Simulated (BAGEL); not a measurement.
**CH6NOSi (SMILES [CH2]O[SiH2]N) at UHF/STO-3G (density fitting with qzvpp-jkfit)**

Aim: the energy change on altering one bond length of CH6NOSi at UHF/STO-3G (density fitting with qzvpp-jkfit), from 2 runs. 

The calculation is run with BAGEL 1.2.2.

## Step 1: The system as given

CH6NOSi has 10 atoms, charge 0, and is taken as a doublet. SMILES: `[CH2]O[SiH2]N`. The coordinates come from a GFN2-xTB relaxation. This is one conformer, not always the lowest.

Bond lengths: C1–O2 1.332 Å, O2–Si3 1.632 Å, Si3–N4 1.726 Å, C1–H5 1.072 Å, C1–H6 1.072 Å, Si3–H7 1.459 Å, Si3–H8 1.463 Å, N4–H9 1.009 Å, N4–H10 1.006 Å. Some angles: C1–O2–Si3 133.6°, O2–Si3–N4 109.3°, O2–C1–H5 116.6°, O2–C1–H6 120.8°, O2–Si3–H7 97.5°, O2–Si3–H8 112.9°, N4–Si3–H7 118.9°, N4–Si3–H8 103.5°, Si3–N4–H9 119.2°, Si3–N4–H10 119.3°.

## Step 2: The energy at UHF/STO-3G (density fitting with qzvpp-jkfit)

calc.json

```json
{ "bagel" : [

{
  "title" : "molecule",
  "basis" : "sto-3g",
  "df_basis" : "qzvpp-jkfit",
  "angstrom" : "true",
  "geometry" : [
    { "atom" : "C", "xyz" : [   -1.159390,    1.088650,   -1.087210 ] },
    { "atom" : "O", "xyz" : [   -0.270910,    0.096880,   -1.130170 ] },
    { "atom" : "Si", "xyz" : [    0.313700,   -0.940480,   -0.014590 ] },
    { "atom" : "N", "xyz" : [    0.868190,   -0.051010,    1.356220 ] },
    { "atom" : "H", "xyz" : [   -1.371110,    1.584860,   -2.013580 ] },
    { "atom" : "H", "xyz" : [   -1.583770,    1.406050,   -0.155220 ] },
    { "atom" : "H", "xyz" : [    1.292590,   -1.604970,   -0.867990 ] },
    { "atom" : "H", "xyz" : [   -0.715680,   -1.818050,    0.542460 ] },
    { "atom" : "H", "xyz" : [    1.410540,    0.787470,    1.212040 ] },
    { "atom" : "H", "xyz" : [    1.215850,   -0.549380,    2.158030 ] }
  ]
},
{
  "title" : "uhf",
  "nopen" : 1
},
{
  "title" : "print",
  "file" : "orbitals.molden",
  "orbitals" : "true"
}

]}
```

Started as:

```console
$ BAGEL_NUM_THREADS=1 BAGEL calc.json > calc.out
```

Log:

```text
* using 1 threads per process

  ===============================================================
  ===============================================================

  *** Geometry ***

  { "atom" : "C", "xyz" : [     -2.190930,      2.057250,     -2.054529 ] },
  { "atom" : "O", "xyz" : [     -0.511946,      0.183077,     -2.135712 ] },
  { "atom" : "Si", "xyz" : [      0.592807,     -1.777250,     -0.027571 ] },
  { "atom" : "N", "xyz" : [      1.640641,     -0.096395,      2.562884 ] },
  { "atom" : "H", "xyz" : [     -2.591022,      2.994951,     -3.805115 ] },
  { "atom" : "H", "xyz" : [     -2.992892,      2.657049,     -0.293323 ] },
  { "atom" : "H", "xyz" : [      2.442641,     -3.032954,     -1.640263 ] },
  { "atom" : "H", "xyz" : [     -1.352439,     -3.435617,      1.025101 ] },
  { "atom" : "H", "xyz" : [      2.665534,      1.488103,      2.290424 ] },
  { "atom" : "H", "xyz" : [      2.297624,     -1.038178,      4.078086 ] },

  Number of auxiliary basis functions:      465

  Since a DF basis is specified, we compute 2- and 3-index integrals:
    o Being stored without compression. Storage requirement is 0.003 GB

  Number of basis functions:       30
  Number of electrons      :       41

    * METHOD: MOLECULE                             0.15

  *** Open-shell HF ***

  === Nuclear Repulsion ===
   174.2075779454

      * DIIS with orbital gradients will be used.

  === UHF iteration (sto-3g) ===
      0       -454.00127462          0.02407768           0.04
      1       -454.04668012          0.00559323           0.04
      2       -454.05033914          0.00193034           0.04
      3       -454.05090172          0.00074077           0.04
      4       -454.05119387          0.00031612           0.04
      5       -454.05125823          0.00010324           0.04
      6       -454.05126581          0.00002053           0.04
      7       -454.05126609          0.00000687           0.04
      8       -454.05126616          0.00000080           0.04
      9       -454.05126617          0.00000038           0.04
     10       -454.05126617          0.00000016           0.04
     11       -454.05126617          0.00000005           0.04
     12       -454.05126617          0.00000001           0.04
     13       -454.05126617          0.00000001           0.04
    * SCF iteration converged.

    * S^2 (UHF) is 0.7608

    * Permanent dipole moment:
           (   -0.442748,     0.307404,    -0.414402) a.u.

    * METHOD: UHF                                  0.62

    * METHOD: PRINT                                0.00

  ===============================================================
```

Wall time 0.95 s (1 thread of Arm Neoverse V2, shared host).

## Step 3: The distorted shape

hf.json

```json
{ "bagel": [

{
  "title": "molecule",
  "basis": "sto-3g",
  "df_basis": "qzvpp-jkfit",
  "angstrom": true,
  "geometry": [
    { "atom": "C", "xyz": [      -1.240747,       0.962872,      -1.065582 ] },
    { "atom": "O", "xyz": [      -0.352267,      -0.028898,      -1.108542 ] },
    { "atom": "Si", "xyz": [       0.232343,      -1.066258,       0.007038 ] },
    { "atom": "N", "xyz": [       0.786833,      -0.176788,       1.377848 ] },
    { "atom": "H", "xyz": [      -1.452467,       1.459082,      -1.991952 ] },
    { "atom": "H", "xyz": [      -1.665127,       1.280272,      -0.133592 ] },
    { "atom": "H", "xyz": [       1.211233,      -1.730748,      -0.846362 ] },
    { "atom": "H", "xyz": [      -0.797037,      -1.943828,       0.564088 ] },
    { "atom": "H", "xyz": [       1.410540,       0.787470,       1.212040 ] },
    { "atom": "H", "xyz": [       1.134493,      -0.675158,       2.179658 ] }
  ]
},

{
  "title": "uhf",
  "nopen": 1
},

{
  "title": "print",
  "file": "orbitals.molden",
  "orbitals": true
}

]}
```

Started as:

```console
$ BAGEL_NUM_THREADS=1 BAGEL hf.json > hf.out
```

Log:

```text
* using 1 threads per process

  ===============================================================
  ===============================================================

  *** Geometry ***

  { "atom" : "C", "xyz" : [     -2.344672,      1.819564,     -2.013658 ] },
  { "atom" : "O", "xyz" : [     -0.665688,     -0.054609,     -2.094841 ] },
  { "atom" : "Si", "xyz" : [      0.439065,     -2.014936,      0.013300 ] },
  { "atom" : "N", "xyz" : [      1.486899,     -0.334081,      2.603755 ] },
  { "atom" : "H", "xyz" : [     -2.744765,      2.757265,     -3.764244 ] },
  { "atom" : "H", "xyz" : [     -3.146634,      2.419363,     -0.252452 ] },
  { "atom" : "H", "xyz" : [      2.288899,     -3.270640,     -1.599392 ] },
  { "atom" : "H", "xyz" : [     -1.506182,     -3.673303,      1.065972 ] },
  { "atom" : "H", "xyz" : [      2.665534,      1.488103,      2.290424 ] },
  { "atom" : "H", "xyz" : [      2.143881,     -1.275864,      4.118957 ] },

  Number of auxiliary basis functions:      465

  Since a DF basis is specified, we compute 2- and 3-index integrals:
    o Being stored without compression. Storage requirement is 0.003 GB

  Number of basis functions:       30
  Number of electrons      :       41

    * METHOD: MOLECULE                             0.15

  *** Open-shell HF ***

  === Nuclear Repulsion ===
   173.5060879297

      * DIIS with orbital gradients will be used.

  === UHF iteration (sto-3g) ===
      0       -453.98229962          0.02488164           0.04
      1       -454.02903391          0.00602320           0.04
      2       -454.03304738          0.00207885           0.04
      3       -454.03364816          0.00077530           0.04
      4       -454.03395904          0.00030701           0.04
      5       -454.03402610          0.00006943           0.04
      6       -454.03402875          0.00002498           0.04
      7       -454.03402911          0.00000872           0.04
      8       -454.03402918          0.00000113           0.04
      9       -454.03402919          0.00000043           0.04
     10       -454.03402919          0.00000014           0.04
     11       -454.03402919          0.00000006           0.04
     12       -454.03402919          0.00000002           0.04
     13       -454.03402919          0.00000001           0.04
    * SCF iteration converged.

    * S^2 (UHF) is 0.7608

    * Permanent dipole moment:
           (   -0.431903,     0.320507,    -0.415238) a.u.

    * METHOD: UHF                                  0.63

    * METHOD: PRINT                                0.00

  ===============================================================
```

It took 0.95 s on 1 thread of Arm Neoverse V2, shared host.

## Step 4: Summary of results

Level: UHF/STO-3G (density fitting with qzvpp-jkfit).

| quantity | value |
| --- | --- |
| first shape: total energy | -454.05127 Eh |
| first shape: dipole moment | 1.73 D |
| first shape: ⟨S²⟩ | 0.761 |
| distorted shape: total energy | -454.03403 Eh |
| distorted shape: dipole moment | 1.73 D |
| distorted shape: ⟨S²⟩ | 0.761 |
| energy change with the N4–H9 bond stretched from 1.009 to 1.160 Å | 0.469 eV |

What this shows: With the N4–H9 bond stretched from 1.009 to 1.160 Å the energy rises by 0.47 eV (10.8 kcal/mol). The first shape isn't relaxed at this level, so the change isn't measured from a minimum. The minimal basis adds a large error of its own.
